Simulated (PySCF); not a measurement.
# C4H10Se: a tour of settings, part 2 of 2

PySCF 2.14.0. Atoms count from 0.

## Step 4: Shielding tensors: PBE0/Sadlej pVTZ

The job: settings as JSON, then the geometry in Å.

```
{"job": {"kind": "nmr", "xc": "PBE0", "basis": "Sadlej pVTZ", "pop": true, "scf": {"guess": "1e", "max_cycle": 70}}, "charge": 0, "multiplicity": 1}
C     -1.098595    -0.995515     0.199265
C      0.007319     0.044001     0.339408
C     -0.584815     1.431672     0.582172
C      0.882819     0.090109    -0.906700
Se     1.933122    -1.552083    -1.214750
H     -1.680708    -1.059344     1.115131
H     -1.766132    -0.730674    -0.618253
H     -0.673848    -1.976325    -0.006195
H      0.635296    -0.222796     1.198633
H     -1.211441     1.421220     1.470606
H      0.201427     2.169909     0.724991
H     -1.195700     1.737009    -0.265057
H      0.276915     0.204351    -1.807938
H      1.598377     0.913292    -0.859646
H      2.671549    -1.466836     0.026422
```

Method: GIAO PBE0/Sadlej pVTZ NMR shielding, non-relativistic, gas phase.

Log:

```text
final grid: 111632 points
cycle   1  E = -1134.8655754484  dE =  3.580e+02  |g| = 2.225e+01  |ddm| = 1.537e+05
cycle   2  E = -1124.0640200781  dE =  1.080e+01  |g| = 8.989e+01  |ddm| = 4.828e+03
cycle   3  E = -1342.6556329732  dE = -2.186e+02  |g| = 1.139e+02  |ddm| = 3.270e+03
cycle   4  E = -1351.7934344287  dE = -9.138e+00  |g| = 1.148e+02  |ddm| = 5.658e+02
cycle   5  E = -1354.0151438980  dE = -2.222e+00  |g| = 1.150e+02  |ddm| = 1.212e+02
cycle   6  E = -1354.3722488752  dE = -3.571e-01  |g| = 1.150e+02  |ddm| = 1.112e+01
cycle   7  E = -1356.2342002569  dE = -1.862e+00  |g| = 1.151e+02  |ddm| = 9.429e+01
cycle   8  E = -1356.2091445783  dE =  2.506e-02  |g| = 1.151e+02  |ddm| = 1.826e+00
cycle   9  E = -1356.2400649753  dE = -3.092e-02  |g| = 1.151e+02  |ddm| = 2.000e+00
cycle  10  E = -1101.2869068744  dE =  2.550e+02  |g| = 2.161e+01  |ddm| = 8.683e+03
[... 50 cycles left out ...]
cycle  61  E = -1173.7804367971  dE =  9.300e+00  |g| = 9.941e+01  |ddm| = 5.181e+02
cycle  62  E = -1175.9183274707  dE = -2.138e+00  |g| = 9.984e+01  |ddm| = 1.265e+02
cycle  63  E = -1175.8351125647  dE =  8.321e-02  |g| = 9.983e+01  |ddm| = 6.546e+00
cycle  64  E = -1101.8306826209  dE =  7.400e+01  |g| = 2.155e+01  |ddm| = 5.774e+03
cycle  65  E = -1173.3732939303  dE = -7.154e+01  |g| = 9.933e+01  |ddm| = 5.661e+03
cycle  66  E = -1169.8364345017  dE =  3.537e+00  |g| = 9.858e+01  |ddm| = 2.205e+02
cycle  67  E = -1166.5168731829  dE =  3.320e+00  |g| = 9.784e+01  |ddm| = 2.150e+02
cycle  68  E = -1171.7114032602  dE = -5.195e+00  |g| = 9.894e+01  |ddm| = 3.531e+02
cycle  69  E = -1171.1140249924  dE =  5.974e-01  |g| = 9.882e+01  |ddm| = 6.221e+01
cycle  70  E = -1169.9635776621  dE =  1.150e+00  |g| = 9.860e+01  |ddm| = 9.320e+01
SCF not converged, last energy = -1169.9635776621
```

Wall time 5.1 min (1 thread, shared host).

Diagnosis: After 70 cycles the gradient is still 9.9e+01, from the 1e guess. The remedy is to go back to the standard guess, DIIS and geometry, then add damping if needed. Numbers printed on the way are no properties of the molecule.

## Step 5: TDDFT and polarisability: PBE0/def2-SVPD

The job, as its differences from that of step 4:

```diff
@@ -1,2 +1,2 @@
-{"job": {"kind": "nmr", "xc": "PBE0", "basis": "Sadlej pVTZ", "pop": true, "scf": {"guess": "1e", "max_cycle": 70}}, "charge": 0, "multiplicity": 1}
+{"job": {"kind": "uv", "xc": "PBE0", "basis": "def2-SVPD", "nstates": 1, "ntriplets": 5, "tda": true, "scf": {"aux": "def2-universal-jkfit"}}, "charge": 0, "multiplicity": 1}
 C     -1.098595    -0.995515     0.199265
```

Level: TDA PBE0/def2-SVPD, vertical, gas phase, core orbitals frozen in the response.

Log:

```text
final grid: 111632 points
cycle   1  E = -2559.0906487538  dE = -6.556e-01  |g| = 3.470e-01  |ddm| = 5.230e+00
cycle   2  E = -2559.0878640032  dE =  2.785e-03  |g| = 3.657e-01  |ddm| = 1.176e+00
cycle   3  E = -2559.1235869499  dE = -3.572e-02  |g| = 4.758e-02  |ddm| = 5.565e-01
cycle   4  E = -2559.1241215867  dE = -5.346e-04  |g| = 2.029e-02  |ddm| = 1.131e-01
cycle   5  E = -2559.1242269011  dE = -1.053e-04  |g| = 6.322e-03  |ddm| = 3.538e-02
cycle   6  E = -2559.1242349163  dE = -8.015e-06  |g| = 9.914e-04  |ddm| = 1.078e-02
cycle   7  E = -2559.1242351370  dE = -2.206e-07  |g| = 2.761e-04  |ddm| = 1.907e-03
cycle   8  E = -2559.1242351558  dE = -1.884e-08  |g| = 4.423e-05  |ddm| = 4.887e-04
cycle   9  E = -2559.1242351563  dE = -5.457e-10  |g| = 1.383e-05  |ddm| = 1.288e-04
converged SCF energy = -2559.1242351563

Static polarisability (au): isotropic 79.170, principal 68.221 74.568 94.722

Singlet excitations
state   eV       nm        f      main configurations
  1   4.9252    251.7   0.00283   H->L 0.94

Triplet excitations (Tamm-Dancoff, eV): 4.4571 5.1073 6.2289 6.3980 6.4138
```

Wall time 55 s (1 thread, shared host).

Frontier orbitals and where they lie:

```
orbital     eV                        atoms
 HOMO−3  -9.67    C0 23 %, C1 21 %, C2 15 %
 HOMO−2  -9.45    C1 27 %, H8 16 %, C0 14 %
 HOMO−1  -8.62   Se4 47 %, C3 16 %, C2 11 %
   HOMO  -6.44    Se4 76 %, C3 9 %, H14 7 %
   LUMO   0.00  Se4 53 %, C3 11 %, H14 11 %
 LUMO+1   0.41   Se4 64 %, H14 16 %, C3 9 %
 LUMO+2   1.02    C2 19 %, Se4 19 %, C0 9 %
```

With each of the 1 states as a Gaussian band of 0.4 eV half-width at 1/e, the curve within the window shown has maxima at 251 nm (ε 110) L/(mol cm). Beyond the last state computed it falls off for lack of states. The curve at chosen wavelengths:

| nm | ε (L/mol/cm) |
| --- | --- |
| 237 | 65 |
| 239 | 76 |
| 241 | 86 |
| 243 | 95 |
| 245 | 103 |
| 247 | 109 |
| 249 | 113 |
| 251 | 115 |
| 253 | 114 |
| 255 | 111 |
| 257 | 107 |
| 259 | 101 |
| 261 | 94 |
| 262 | 90 |
| 264 | 81 |
| 266 | 73 |
| 268 | 64 |
| 270 | 56 |
| 272 | 48 |
| 274 | 41 |
| 276 | 35 |
| 278 | 29 |
| 280 | 24 |
| 282 | 19 |
| 284 | 16 |
| 286 | 13 |

Ground-state properties from the same run:

```csv
property,computed
dipole moment (D),1.67
polarisability (Å³),11.73
HOMO–LUMO gap (eV),6.44
−ε(HOMO) (eV),6.44
```

## Step 6: NMR shieldings: PBE0/aug-pcSseg-1

The job, as its differences from that of step 5:

```diff
@@ -1,2 +1,2 @@
-{"job": {"kind": "uv", "xc": "PBE0", "basis": "def2-SVPD", "nstates": 1, "ntriplets": 5, "tda": true, "scf": {"aux": "def2-universal-jkfit"}}, "charge": 0, "multiplicity": 1}
+{"job": {"kind": "nmr", "xc": "PBE0", "basis": "aug-pcSseg-1", "pop": true}, "charge": 0, "multiplicity": 1}
 C     -1.098595    -0.995515     0.199265
```

With the program's defaults for keys left out, this is: GIAO PBE0/aug-pcSseg-1 NMR shielding, non-relativistic, gas phase.

Log:

```text
coarse grid: 52776 points
cycle   1  E = -2559.2053401043  dE = -7.290e-01  |g| = 7.467e-01  |ddm| = 9.004e+00
cycle   2  E = -2559.2020664378  dE =  3.274e-03  |g| = 5.411e-01  |ddm| = 2.917e+00
cycle   3  E = -2559.2452090686  dE = -4.314e-02  |g| = 1.469e-01  |ddm| = 1.800e+00
cycle   4  E = -2559.2505052085  dE = -5.296e-03  |g| = 3.759e-02  |ddm| = 5.575e-01
cycle   5  E = -2559.2508619263  dE = -3.567e-04  |g| = 1.044e-02  |ddm| = 9.839e-02
cycle   6  E = -2559.2508875980  dE = -2.567e-05  |g| = 1.128e-03  |ddm| = 2.458e-02
cycle   7  E = -2559.2508878033  dE = -2.052e-07  |g| = 5.742e-04  |ddm| = 4.512e-03
final grid: 111632 points
cycle   8  E = -2559.2509375984  dE = -1.905e-07  |g| = 7.160e-04  |ddm| = 2.001e-02
cycle   9  E = -2559.2509375276  dE =  7.077e-08  |g| = 8.971e-04  |ddm| = 3.615e-03
cycle  10  E = -2559.2509377241  dE = -1.965e-07  |g| = 5.976e-05  |ddm| = 1.784e-03
cycle  11  E = -2559.2509377250  dE = -8.822e-10  |g| = 1.460e-05  |ddm| = 1.981e-04
converged SCF energy = -2559.2509377250

GIAO shielding tensors (ppm)
atom      isotropic    diamagn.    paramagn.     s11        s22        s33       span
  0 C      164.118     269.669    -105.550    149.175    157.456    185.724     36.550
  1 C      147.640     237.097     -89.457    130.726    149.733    162.460     31.735
  2 C      160.900     271.677    -110.777    144.457    150.452    187.790     43.333
  3 C      146.969     257.164    -110.195    121.072    146.490    173.346     52.274
  4 Se    1830.079    3003.400   -1173.321   1455.052   1648.181   2387.004    931.952
  5 H       30.648      32.140      -1.492     26.499     27.895     37.548     11.049
  6 H       31.315      30.305       1.010     28.350     28.435     37.160      8.810
  7 H       29.075      32.239      -3.164     22.745     31.005     33.476     10.731
  8 H       30.230      33.705      -3.475     25.845     30.342     34.504      8.659
  9 H       30.389      33.034      -2.646     25.744     27.977     37.445     11.701
 10 H       30.528      33.005      -2.477     26.047     28.447     37.091     11.044
 11 H       30.962      31.894      -0.932     27.645     28.754     36.486      8.841
 12 H       30.068      29.645       0.423     24.524     29.791     35.888     11.363
 13 H       28.451      31.264      -2.813     20.414     29.879     35.060     14.646
 14 H       30.179      31.364      -1.185     21.087     26.974     42.475     21.388
```

Wall time 90 s (1 thread, shared host).

Shifts follow as δ = σ(reference) − σ, with reference shieldings (ppm) from runs at the same level and on the same kind of geometry: ¹H TMS 31.66, ¹³C TMS 187.4, ⁷⁷Se Me2Se 1740. The references are single molecules in the gas phase. Atoms listed in one row are averaged.

```
                   atoms                          environment  σ (ppm)  δ (ppm)
                      C3                 sp3 CH2 bonded to Se    147.0     40.4
                      C1                               sp3 CH    147.6     39.7
                  C0, C2                        methyl carbon    162.5     24.8
                H12, H13  hydrogen on an sp3 CH2 bonded to Se    29.26     2.40
                     H14   hydrogen on a selenium bonded to C    30.18     1.48
                      H8                hydrogen on an sp3 CH    30.23     1.43
H5, H6, H7, H9, H10, H11          hydrogen on a methyl carbon    30.49     1.18
                     Se4              selenium bonded to C, H     1830      -90
```

The run also stored atomic charges by several schemes (e):

```
 atoms    IAO  Hirshfeld  ESP fit
C0, C2  -0.42      -0.13    -0.49
    C1  -0.09      -0.04     0.53
    C3  -0.35      -0.09    -0.35
   Se4  -0.03       0.00    -0.23
```

Mulliken charges and Mayer bond orders break down with diffuse functions, so they are left out here.

With diffuse functions Mulliken charges and Mayer bond orders lose their meaning; the other schemes are steadier.

## Step 7: Results

What follows sums up all 2 parts.

| quantity | value |
| --- | --- |
| largest coupling of the table (X3LYP/pcSseg-0) | ¹J(C,H) C3–H12, 154.0 Hz |
| lowest singlet (PBE0/def2-SVPD) | 4.93 eV (252 nm), f = 0.003 |
| lowest triplet | 4.46 eV |
| ¹³C shifts against TMS (PBE0/aug-pcSseg-1, means over atoms taken as alike) | 40.4, 39.7, 24.8 ppm |
| ¹H shifts against TMS (PBE0/aug-pcSseg-1, means over atoms taken as alike) | 2.40, 1.48, 1.43, 1.18 ppm |
| ⁷⁷Se shifts against Me2Se (PBE0/aug-pcSseg-1) | -90 ppm |
| property runs in this session | 5, of which 1 failed and 1 gave unsound results |

Of the pairs tabulated at X3LYP/pcSseg-0, C3–H12 (mean over like pairs) couples most strongly (154.0 Hz; Fermi contact 151.7 Hz). Couplings across rotatable bonds belong to this one conformer; where others are populated, the observed values are averages, and the simulated multiplets take (2 J gauche + J anti)/3 across rotating chain bonds. The lowest singlet, at 4.93 eV, is HOMO→LUMO 0.94 and is weak. The lowest triplet lies 0.47 eV below the lowest singlet. At PBE0/aug-pcSseg-1: The largest span, 932 ppm, is at Se4, where the paramagnetic term is -1173 ppm. Spin-orbit coupling is left out, which matters for shieldings and couplings at and beside the heavy atoms. Couplings from bases without tight functions are rough.
